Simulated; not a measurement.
# NaPd3: further runs on a relaxed guess, part 2 of 3

The task, for NaPd3: compute bands, density of states and charges, tighten the relaxation and compute its phonons.

DFT PBE, scalar-relativistic, plane waves, PAW.

**3. Relaxing to 0.001 eV/Å, on the response runs' mesh and smearing**

The input, input.yaml:

```yaml
crystal:
  lattice:
    - [0.0, 3.202180385, 3.202180385]
    - [3.202180385, 0.0, 3.202180385]
    - [3.202180385, 3.202180385, 0.0]
  atoms:
    - { symbol: Na, position: [0.5, 0.5, 0.5] }
    - { symbol: Pd, position: [0.25, 0.25, 0.25] }
    - { symbol: Pd, position: [0.75, 0.75, 0.75] }
    - { symbol: Pd, position: [0.0, 0.0, 0.0] }
basis:
  ecutwfc: 420
kpoints:
  mp_grid: { grid: [12, 12, 12] }
hamiltonian:
  xc: pbe
scf:
  occupations: { method: fermi_dirac, width: 0.15 }
output:
  forces: true
  stress: true
  eigenvalues: true
relax:
  adjacent_minimum: "off"
  f_tol: 0.001
  max_steps: 60
  cell: { stress_tol: 0.01 }
```

The run is started by

```sh
$ dft run input.yaml --threads 1 --pin off --max-ram 2560MiB --backend cpu --events-out ev --progress --plain --runs-dir out
```

Standard output:

```text
Warning: RAYON_NUM_THREADS=1 ignored (pool sized by the plan → 1); use --threads N
band count auto-derived: 39 (N_el = 63.0; filled up to band 32; 38 by the electrons, moments and atoms)
Engine: dft, aarch64-unknown-linux-gnu
Pseudopotentials: kind: paw
Pseudopotential: Na, paw, valence charge 9, recommended cutoff 420 eV (normal), Na.paw
Pseudopotential: Pd, paw, valence charge 18, recommended cutoff 420 eV (normal), Pd.paw
Functional definition: PBE
  parameter kappa = 0.804
  parameter beta = 0.06672455060314922
  exchange = pbe_x(kappa = kappa, mu = beta*pi^2/3)
  correlation = pbe_c(beta = beta)
Crystal: 4 atoms, lattice volume = 65.670 Å³
Basis set: ecut = 420 eV, 1243 PW (Γ), exchange–correlation on 64×64×64 points (8 copies of the dense FFT grid, shifted against one another)
Bands: 39, of which v1, the nominal top of the filled ones, is band 32 counted from 1 (31 counted from 0)
Symmetry: 48 space group operations
Space group: Fm-3m (ITA 225), of the structure as read, at distance tolerance 4.0e-5 Å
k-points: 72 of 1728
Non-local potential: Na, projectors of the file, l = 0: 3, l = 1: 2, l = 2: 1
Non-local potential: Pd, projectors of the file, l = 0: 2, l = 1: 2, l = 2: 2, l = 3: 1
PAW form: soft (Blöchl's): semilocal exchange-correlation on the pseudo side does not see the compensation charge
PAW one-centre angular grid: Na, 110 points (default); XC on 64 Gauss nodes
PAW one-centre angular grid: Pd, 590 points (default); XC on 64 Gauss nodes
Initial density: superposition of atomic densities (neutral atoms: chi_scale 0, normalization atom), corrected by the library's trained network
Initial wavefunctions: pseudopotential atomic-orbital guess
Functional: x = pbe(κ = 0.804, μ = 0.2195149727645171), c = pbe(β = 0.06672455060314922)
SCF iter   1: F=—  HF=-22404.919203 eV  |F-HF|=—  |Δ(HF+E_count)|=         —  Δρ=2.20e-3  dr2=2.25e-3  ethr=1.77e-3  ⟨swp⟩=5.5  Hψ=10649  notcnv=0  defer=5
preconditioner: auto → Kerker (q_TF=auto, 2.709 Å⁻¹)  [metal: Δε(μ)=0.013 eV  Ē_g=11.911 eV  σ=0.150 eV  W_gap=0.02  n_scr=14 (ndim 8)  ℏωp=27.9 eV  f_vac=0.000  D(μ)=4.00/eV (n_scr^D=50)]
SCF iter   2: F=—  HF=-22404.919399 eV  |F-HF|=—  |Δ(HF+E_count)|=   1.96e-4  Δρ=9.88e-4  dr2=3.62e-4  ethr=3.56e-6  ⟨swp⟩=1.4  Hψ=3901  notcnv=0  defer=5
SCF iter   3: F=—  HF=-22404.919564 eV  |F-HF|=—  |Δ(HF+E_count)|=   1.65e-4  Δρ=2.79e-4  dr2=5.40e-5  ethr=5.74e-7  ⟨swp⟩=2.6  Hψ=3954  notcnv=0  defer=5
SCF iter   4: F=—  HF=-22404.919608 eV  |F-HF|=—  |Δ(HF+E_count)|=   4.42e-5  Δρ=8.29e-5  dr2=9.19e-6  ethr=8.58e-8  ⟨swp⟩=2.6  Hψ=3871  notcnv=0  defer=5
SCF iter   5: F=—  HF=-22404.919606 eV  |F-HF|=—  |Δ(HF+E_count)|=   2.02e-6  Δρ=3.14e-5  dr2=1.10e-6  ethr=1.46e-8  ⟨swp⟩=2.1  Hψ=3414  notcnv=0  defer=5
SCF iter   6: F=—  HF=-22404.919606 eV  |F-HF|=—  |Δ(HF+E_count)|=   3.30e-7  Δρ=1.17e-5  dr2=1.34e-7  ethr=1.74e-9  ⟨swp⟩=2.1  Hψ=4153  notcnv=0  defer=5
SCF iter   7: F=-22404.919606 eV  HF=-22404.919606 eV  |F-HF|=8.59e-10  |Δ(HF+E_count)|=   2.76e-8  Δρ=2.37e-6  dr2=2.71e-9  ethr=1.59e-10  ⟨swp⟩=5.9  Hψ=9275  notcnv=0
SCF 1 converged in 7 iterations: F = -22404.919606 eV  dr2 = 2.71e-9
relax step   1: F+E_penalty+E_count = -22404.91960551 eV  Δ(F+E_penalty+E_count) = +0.000e0 eV  max|allowed force component| = 3.469e-17 eV/Å  Δτ_max = 0.0000 Å  P = +0.350 GPa  Ω = 65.670 Å³  (7 SCF iters, dr2 threshold 1.00e-7 eV, accepted)
Crystal: 4 atoms, lattice volume = 66.022 Å³
Initial density: handed on by an earlier stage of this run
Initial wavefunctions: those handed on with the density
iter 1 solved again at ethr=6.07e-7 eV; its pass at ethr=3.10e-3 eV (dr2=3.82e-4 eV) is discarded
SCF iter   1: F=—  HF=-22404.919798 eV  |F-HF|=—  |Δ(HF+E_count)|=         —  Δρ=7.16e-4  dr2=5.03e-4  ethr=6.07e-7  ⟨swp⟩=2.4  Hψ=11341  notcnv=0
preconditioner: auto → Kerker (q_TF=auto, 2.707 Å⁻¹)  [metal: Δε(μ)=0.013 eV  Ē_g=11.867 eV  σ=0.150 eV  W_gap=0.02  n_scr=14 (ndim 8)  ℏωp=27.8 eV  f_vac=0.000  D(μ)=4.01/eV (n_scr^D=50)]
SCF iter   2: F=—  HF=-22404.919724 eV  |F-HF|=—  |Δ(HF+E_count)|=   7.33e-5  Δρ=3.81e-4  dr2=1.59e-4  ethr=6.07e-7  ⟨swp⟩=1.0  Hψ=2808  notcnv=0
SCF iter   3: F=—  HF=-22404.919733 eV  |F-HF|=—  |Δ(HF+E_count)|=   8.46e-6  Δρ=1.11e-4  dr2=2.02e-5  ethr=2.53e-7  ⟨swp⟩=1.1  Hψ=2814  notcnv=0
SCF iter   4: F=—  HF=-22404.919727 eV  |F-HF|=—  |Δ(HF+E_count)|=   6.08e-6  Δρ=4.56e-5  dr2=2.12e-6  ethr=3.20e-8  ⟨swp⟩=2.5  Hψ=3923  notcnv=0
iter 5 did not close the SCF: its close was put off for the readings that it lacked (scf_convergence_deferred on its scf_iter line)
SCF iter   5: F=-22404.919726 eV  HF=-22404.919726 eV  |F-HF|=5.32e-8  |Δ(HF+E_count)|=   7.39e-7  Δρ=1.34e-5  dr2=1.13e-7  ethr=3.36e-9  ⟨swp⟩=2.1  Hψ=4145  notcnv=0
SCF iter   6: F=-22404.919726 eV  HF=-22404.919726 eV  |F-HF|=1.68e-9  |Δ(HF+E_count)|=   1.52e-8  Δρ=5.07e-6  dr2=8.64e-9  ethr=1.79e-10  ⟨swp⟩=2.0  Hψ=8971  notcnv=0
SCF 2 converged in 6 iterations: F = -22404.919726 eV  dr2 = 8.64e-9
relax step   2: F+E_penalty+E_count = -22404.91972587 eV  Δ(F+E_penalty+E_count) = -1.204e-4 eV  max|allowed force component| = 8.789e-17 eV/Å  Δτ_max = 0.0000 Å  P = -0.153 GPa  Ω = 66.022 Å³  energy of the carried Pulay correction = -9.378e-5 eV  (6 SCF iters, dr2 threshold 3.07e-7 eV, accepted)
Crystal: 4 atoms, lattice volume = 65.915 Å³
iter 1 solved again at ethr=5.90e-8 eV; its pass at ethr=3.10e-3 eV (dr2=3.72e-5 eV) is discarded
SCF iter   1: F=—  HF=-22404.919774 eV  |F-HF|=—  |Δ(HF+E_count)|=         —  Δρ=2.20e-4  dr2=4.73e-5  ethr=5.90e-8  ⟨swp⟩=2.3  Hψ=11338  notcnv=0
preconditioner: auto → Kerker (q_TF=auto, 2.708 Å⁻¹)  [metal: Δε(μ)=0.011 eV  Ē_g=11.878 eV  σ=0.150 eV  W_gap=0.02  n_scr=14 (ndim 8)  ℏωp=27.8 eV  f_vac=0.000  D(μ)=4.02/eV (n_scr^D=50)]
SCF iter   2: F=—  HF=-22404.919810 eV  |F-HF|=—  |Δ(HF+E_count)|=   3.63e-5  Δρ=1.16e-4  dr2=1.46e-5  ethr=5.90e-8  ⟨swp⟩=1.0  Hψ=2808  notcnv=0
SCF iter   3: F=—  HF=-22404.919807 eV  |F-HF|=—  |Δ(HF+E_count)|=   3.20e-6  Δρ=3.47e-5  dr2=1.91e-6  ethr=2.32e-8  ⟨swp⟩=1.0  Hψ=2816  notcnv=0
SCF iter   4: F=—  HF=-22404.919806 eV  |F-HF|=—  |Δ(HF+E_count)|=   5.56e-7  Δρ=1.39e-5  dr2=2.03e-7  ethr=3.03e-9  ⟨swp⟩=2.5  Hψ=3936  notcnv=0
iter 5 did not close the SCF: its close was put off for the readings that it lacked (scf_convergence_deferred on its scf_iter line)
SCF iter   5: F=-22404.919806 eV  HF=-22404.919806 eV  |F-HF|=7.36e-9  |Δ(HF+E_count)|=   7.00e-8  Δρ=4.63e-6  dr2=1.44e-8  ethr=3.22e-10  ⟨swp⟩=2.1  Hψ=4117  notcnv=0
SCF iter   6: F=-22404.919806 eV  HF=-22404.919806 eV  |F-HF|=2.98e-10  |Δ(HF+E_count)|=   2.42e-9  Δρ=1.61e-6  dr2=9.04e-10  ethr=2.28e-11  ⟨swp⟩=2.0  Hψ=9691  notcnv=0
SCF 3 converged in 6 iterations: F = -22404.919806 eV  dr2 = 9.04e-10
relax step   3: F+E_penalty+E_count = -22404.91980607 eV  Δ(F+E_penalty+E_count) = -8.020e-5 eV  max|allowed force component| = 9.021e-17 eV/Å  Δτ_max = 0.0000 Å  P = -0.001 GPa  Ω = 65.915 Å³  energy of the carried Pulay correction = -6.526e-5 eV  (6 SCF iters, dr2 threshold 5.83e-8 eV, accepted)
Initial wavefunctions: pseudopotential atomic-orbital guess (no wavefunctions were taken with the density)
iter 1 solved again at ethr=1.10e-8 eV; its pass at ethr=3.10e-3 eV (dr2=6.95e-6 eV) is discarded
SCF iter   1: F=—  HF=-22404.919440 eV  |F-HF|=—  |Δ(HF+E_count)|=         —  Δρ=3.21e-4  dr2=1.52e-6  ethr=1.10e-8  ⟨swp⟩=3.6  Hψ=17836  notcnv=0
preconditioner: auto → Kerker (q_TF=auto, 2.708 Å⁻¹)  [metal: Δε(μ)=0.012 eV  Ē_g=11.878 eV  σ=0.150 eV  W_gap=0.02  n_scr=14 (ndim 8)  ℏωp=27.8 eV  f_vac=0.000  D(μ)=4.02/eV (n_scr^D=50)]
SCF iter   2: F=—  HF=-22404.919764 eV  |F-HF|=—  |Δ(HF+E_count)|=   3.24e-4  Δρ=1.63e-4  dr2=3.66e-7  ethr=2.41e-9  ⟨swp⟩=2.0  Hψ=3837  notcnv=0
SCF iter   3: F=—  HF=-22404.919862 eV  |F-HF|=—  |Δ(HF+E_count)|=   9.83e-5  Δρ=6.70e-6  dr2=5.50e-9  ethr=5.81e-10  ⟨swp⟩=2.0  Hψ=4693  notcnv=0
SCF iter   4: F=—  HF=-22404.919862 eV  |F-HF|=—  |Δ(HF+E_count)|=   1.48e-7  Δρ=1.48e-6  dr2=2.40e-9  ethr=8.73e-12  ⟨swp⟩=2.0  Hψ=3521  notcnv=0
SCF iter   5: F=—  HF=-22404.919862 eV  |F-HF|=—  |Δ(HF+E_count)|=   1.64e-9  Δρ=4.56e-7  dr2=2.59e-10  ethr=3.81e-12  ⟨swp⟩=2.3  Hψ=3898  notcnv=0
SCF iter   6: F=—  HF=-22404.919862 eV  |F-HF|=—  |Δ(HF+E_count)|=  8.73e-11  Δρ=1.86e-7  dr2=2.44e-11  ethr=1.00e-12  ⟨swp⟩=1.1  Hψ=2816  notcnv=0
SCF iter   7: F=—  HF=-22404.919862 eV  |F-HF|=—  |Δ(HF+E_count)|=  7.28e-12  Δρ=5.67e-8  dr2=2.04e-12  ethr=1.00e-12  ⟨swp⟩=1.0  Hψ=2808  notcnv=0
SCF iter   8: F=-22404.919862 eV  HF=-22404.919862 eV  |F-HF|=0.00e0  |Δ(HF+E_count)|=    0.00e0  Δρ=1.36e-8  dr2=9.89e-14  ethr=1.00e-12  ⟨swp⟩=4.1  Hψ=9868  notcnv=0
SCF 4 converged in 8 iterations: F = -22404.919862 eV  dr2 = 9.89e-14
relax step   4: F+E_penalty+E_count = -22404.91986220 eV  Δ(F+E_penalty+E_count) = -5.613e-5 eV  max|allowed force component| = 1.573e-16 eV/Å  Δτ_max = 0.0000 Å  P = -0.003 GPa  Ω = 65.915 Å³  stress off target by 2.92e-3 GPa  SCF on the basis re-selected at this cell (its energy is not comparable with the rows above)  (8 SCF iters)
basis re-selected at this cell: Δ(F+E_penalty+E_count) = -5.613e-5 eV, ΔP = -0.002 GPa vs the last step (what re-selecting the basis moved, of the pressure what is left beyond the Pulay correction that the steps carried, after the strain that the cell walked since its last selection, with what the two solves' SCF thresholds leave and, on support functions, any second-order correction that the steps lacked; it is no measure of the basis error at this ecutwfc). This SCF's stress stands 2.92e-3 GPa from its target on what of the cell is left free (relax.cell.stress_tol is 1.00e-2 GPa) and its largest allowed force component is 1.57e-16 eV/Å (relax.f_tol is 1.00e-3 eV/Å): within both
SCF converged after 8 iterations
Free energy (F): -22404.919862 eV
Harris-Foulkes:  -22404.919862 eV  (|F-HF|=0.00e0)
Internal energy: -22404.605827 eV  (E = F + TS)
E sigma→0 (E₀):  -22404.762845 eV
Entropy (-TS):   -0.314035 eV (-78.509 meV/atom)
Fermi energy:    13.963969 eV
--- Per-component energies (eV) ---
  E_band       = -806.546774
  E_kinetic    = 1664.813865
  E_local      = -7311.070338  (includes V_loc(G=0)·N_el)
  E_nonlocal   = 769.759255
  E_hartree    = 2892.418763
  E_xc         = -543.886076
  E_vxc        = -683.231969  (∫ρ·V_xc dr)
  E_paw        = -11516.136869  (= ΣΔE_a)
  E_vpaw       = -1031.655667  (= ΣTr[D̂ρ^β])
  E_aug_tail   = 0.000568  (compensation charges beyond the density's cutoff)
  E_ewald      = -8360.504994
  E_smearing   = -0.314035  (= −TS)
  E_closure    = 0.000000  (closes the sum)
  Σ components = -22404.919862   (vs F -22404.919862, Δ=0.00e0)
--- Forces (eV/Å), atoms counted from 1 ---
  atom   1  Na    -0.00000000     0.00000000     0.00000000
  atom   2  Pd    -0.00000000     0.00000000     0.00000000
  atom   3  Pd     0.00000000    -0.00000000    -0.00000000
  atom   4  Pd     0.00000000    -0.00000000     0.00000000
  max |Σ_I F_I| component: 1.85e-17 eV/Å
--- Stress (GPa, compression-positive) ---
       -0.002920       0.000000      -0.000000
        0.000000      -0.002920       0.000000
       -0.000000       0.000000      -0.002920
  P = ⅓ Tr σ = -0.0029 GPa (-0.029 kbar)
--- Band table (eV; the first three rows and the last of 72) ---
  k-point 0: bands = ["-69.7006", "-69.4557", "-69.4519", "-36.6891", "-35.4504", "-35.4504", "-35.4504", "-35.2232", "-35.2232", "-35.2232", "-35.1692", "-35.1692", "-35.1692", "-8.6422", "-8.6422", "-8.6422", "8.3759", "10.3555", "10.3555", "11.2689", "11.2689", "11.2689", "11.3329", "11.3329", "11.3329", "13.3130", "13.3130", "13.3741", "13.3741", "13.3741", "13.5669", "13.5669", "21.0993", "21.0993", "21.0993", "22.3558", "23.0684", "23.0684", "23.0684"]
  k-point 1: bands = ["-69.7005", "-69.4557", "-69.4520", "-36.6892", "-35.4511", "-35.4511", "-35.4505", "-35.2222", "-35.2222", "-35.2209", "-35.1714", "-35.1695", "-35.1695", "-8.6426", "-8.6422", "-8.6422", "8.4642", "10.3881", "10.3881", "11.1087", "11.2075", "11.2075", "11.4085", "11.4085", "11.5110", "13.2760", "13.2760", "13.2902", "13.3172", "13.3172", "13.6079", "13.6079", "20.0913", "20.9718", "20.9718", "22.5385", "23.0885", "23.0885", "23.2753"]
  k-point 2: bands = ["-69.7002", "-69.4557", "-69.4523", "-36.6895", "-35.4528", "-35.4528", "-35.4503", "-35.2195", "-35.2195", "-35.2146", "-35.1778", "-35.1706", "-35.1706", "-8.6436", "-8.6422", "-8.6422", "8.7218", "10.4832", "10.4832", "10.9647", "11.1330", "11.1330", "11.5241", "11.5241", "11.7069", "13.0637", "13.0933", "13.0933", "13.2977", "13.2977", "13.6567", "13.6567", "18.5863", "20.6953", "20.6953", "22.4056", "22.9535", "22.9535", "23.3053"]
  k-point 71: bands = ["-69.6985", "-69.4549", "-69.4549", "-36.6915", "-35.4700", "-35.4501", "-35.4501", "-35.2283", "-35.1866", "-35.1865", "-35.1860", "-35.1860", "-35.1837", "-8.6452", "-8.6452", "-8.6425", "10.4499", "10.4499", "10.6856", "10.7921", "11.0928", "11.8635", "11.8635", "12.0261", "12.1262", "12.1262", "12.6497", "12.8814", "13.4493", "13.4493", "14.0327", "14.7125", "15.3192", "15.3192", "15.4143", "23.0089", "23.0089", "24.4565", "24.5719"]
--- Relaxed structure (3 steps of the walk, 3 accepted, 1 SCFs on fresh bases) ---
  F+E_penalty+E_count = -22404.91986220 eV   max|allowed force component| = 1.573e-16 eV/Å   (the final SCF, on the basis selected at the relaxed cell)
  cell:  # Å, volume = 65.9151 Å³
    - [5.095372032895589e-35, 3.206157669564264, 3.206157669564264]
    - [3.206157669564264, -2.6113781668589895e-34, 3.206157669564264]
    - [3.206157669564264, 3.206157669564264, -3.184607520559744e-35]
  atoms:
    - { symbol: Na, position: [0.5000000000000001, 0.5000000000000001, 0.5000000000000001] }
    - { symbol: Pd, position: [0.25000000000000006, 0.25000000000000006, 0.25000000000000006] }
    - { symbol: Pd, position: [0.7500000000000001, 0.7500000000000001, 0.7500000000000001] }
    - { symbol: Pd, position: [2.2397497965490322e-35, 3.6023947776662735e-36, -3.1795049559402337e-35] }
```

Wall time 29 s (1 thread of Arm Neoverse V2, shared host); peak memory 0.42 GiB.

Step by step:

```csv
step,E - E(step 1) (eV/cell),largest force component (eV/Å),pressure (GPa),volume (Å³)
1,0.0000,0.0000,0.35,65.67
2,-0.0001,0.0000,-0.15,66.02
3,-0.0002,0.0000,0.00,65.92
4,-0.0003,0.0000,0.00,65.92
```

Step 1 is the start. Step 4 repeats the geometry before it on a plane-wave basis chosen anew for that cell, so its energy need not be comparable with the rows above.

Lengths and angles in the start's conventional setting:

|  | before | after | change |
| --- | --- | --- | --- |
| a (Å) | 6.404 | 6.412 | +0.1 % |
| b (Å) | 6.404 | 6.412 | +0.1 % |
| c (Å) | 6.404 | 6.412 | +0.1 % |
| volume (Å³/atom) | 16.42 | 16.48 | +0.4 % |
| shortest distance (Å) | 2.773 | 2.777 | +0.1 % |
| space group (0.01 Å) | Fm-3m | Fm-3m | same |

Forces and stress were held to the start's 48 operations: a distortion of lower symmetry was not tested.

**4. Variant: mp_grid.grid [4, 4, 4], accuracy medium, ecutwfc left out**

The input, input.yaml:

```yaml
crystal:
  lattice:
    - [0.0, 3.2061576696, 3.2061576696]
    - [3.2061576696, 0.0, 3.2061576696]
    - [3.2061576696, 3.2061576696, 0.0]
  atoms:
    - { symbol: Na, position: [0.5, 0.5, 0.5] }
    - { symbol: Pd, position: [0.25, 0.25, 0.25] }
    - { symbol: Pd, position: [0.75, 0.75, 0.75] }
    - { symbol: Pd, position: [0.0, 0.0, 0.0] }
kpoints:
  mp_grid: { grid: [4, 4, 4] }
hamiltonian:
  xc: pbe
scf:
  occupations: { method: fermi_dirac, width: 0.15 }
output:
  forces: true
  eigenvalues: true
  stress: true
accuracy: medium
```

The run is started by

```sh
$ dft run input.yaml --threads 1 --pin off --max-ram 2560MiB --backend cpu --events-out ev --progress --plain --runs-dir out
```

Standard output (excerpt; [...] marks lines left out):

```text
Warning: RAYON_NUM_THREADS=1 ignored (pool sized by the plan → 1); use --threads N
band count auto-derived: 39 (N_el = 63.0; filled up to band 32; 38 by the electrons, moments and atoms)
[...]
Pseudopotentials: kind: paw
Pseudopotential: Na, paw, valence charge 9, recommended cutoff 420 eV (normal), Na.paw
Pseudopotential: Pd, paw, valence charge 18, recommended cutoff 420 eV (normal), Pd.paw
Functional definition: PBE
[...]
Crystal: 4 atoms, lattice volume = 65.915 Å³
[...]
--- Forces (eV/Å), atoms counted from 1 ---
  atom   1  Na     0.00000000    -0.00000000     0.00000000
  atom   2  Pd     0.00000000    -0.00000000     0.00000000
  atom   3  Pd     0.00000000     0.00000000     0.00000000
  atom   4  Pd    -0.00000000    -0.00000000    -0.00000000
[...]
--- Stress (GPa, compression-positive) ---
       -0.018714       0.000000      -0.000000
        0.000000      -0.018714       0.000000
       -0.000000      -0.000000      -0.018714
  P = ⅓ Tr σ = -0.0187 GPa (-0.187 kbar)
--- Band table (eV; the first three rows and the last of 8) ---
[...]
```

Wall time 1.1 s (1 thread of Arm Neoverse V2, shared host); peak memory 0.29 GiB.

| run | ending | energy change | pressure (GPa) | gap (eV) | force (eV/Å) | cycles | time |
| --- | --- | --- | --- | --- | --- | --- | --- |
| step 3 | converged | 0 | 0.0 | 0.00 | 0.00 | 27 | 29 s |
| variant | converged | -4.2 meV/atom | 0.0 | 0.00 | 0.00 | 7 | 1.1 s |

Changing the k-point mesh and accuracy level moves the energy by -4.2 meV/atom. The variant is not converged in its settings.

(Continued in part 3 of 3.)
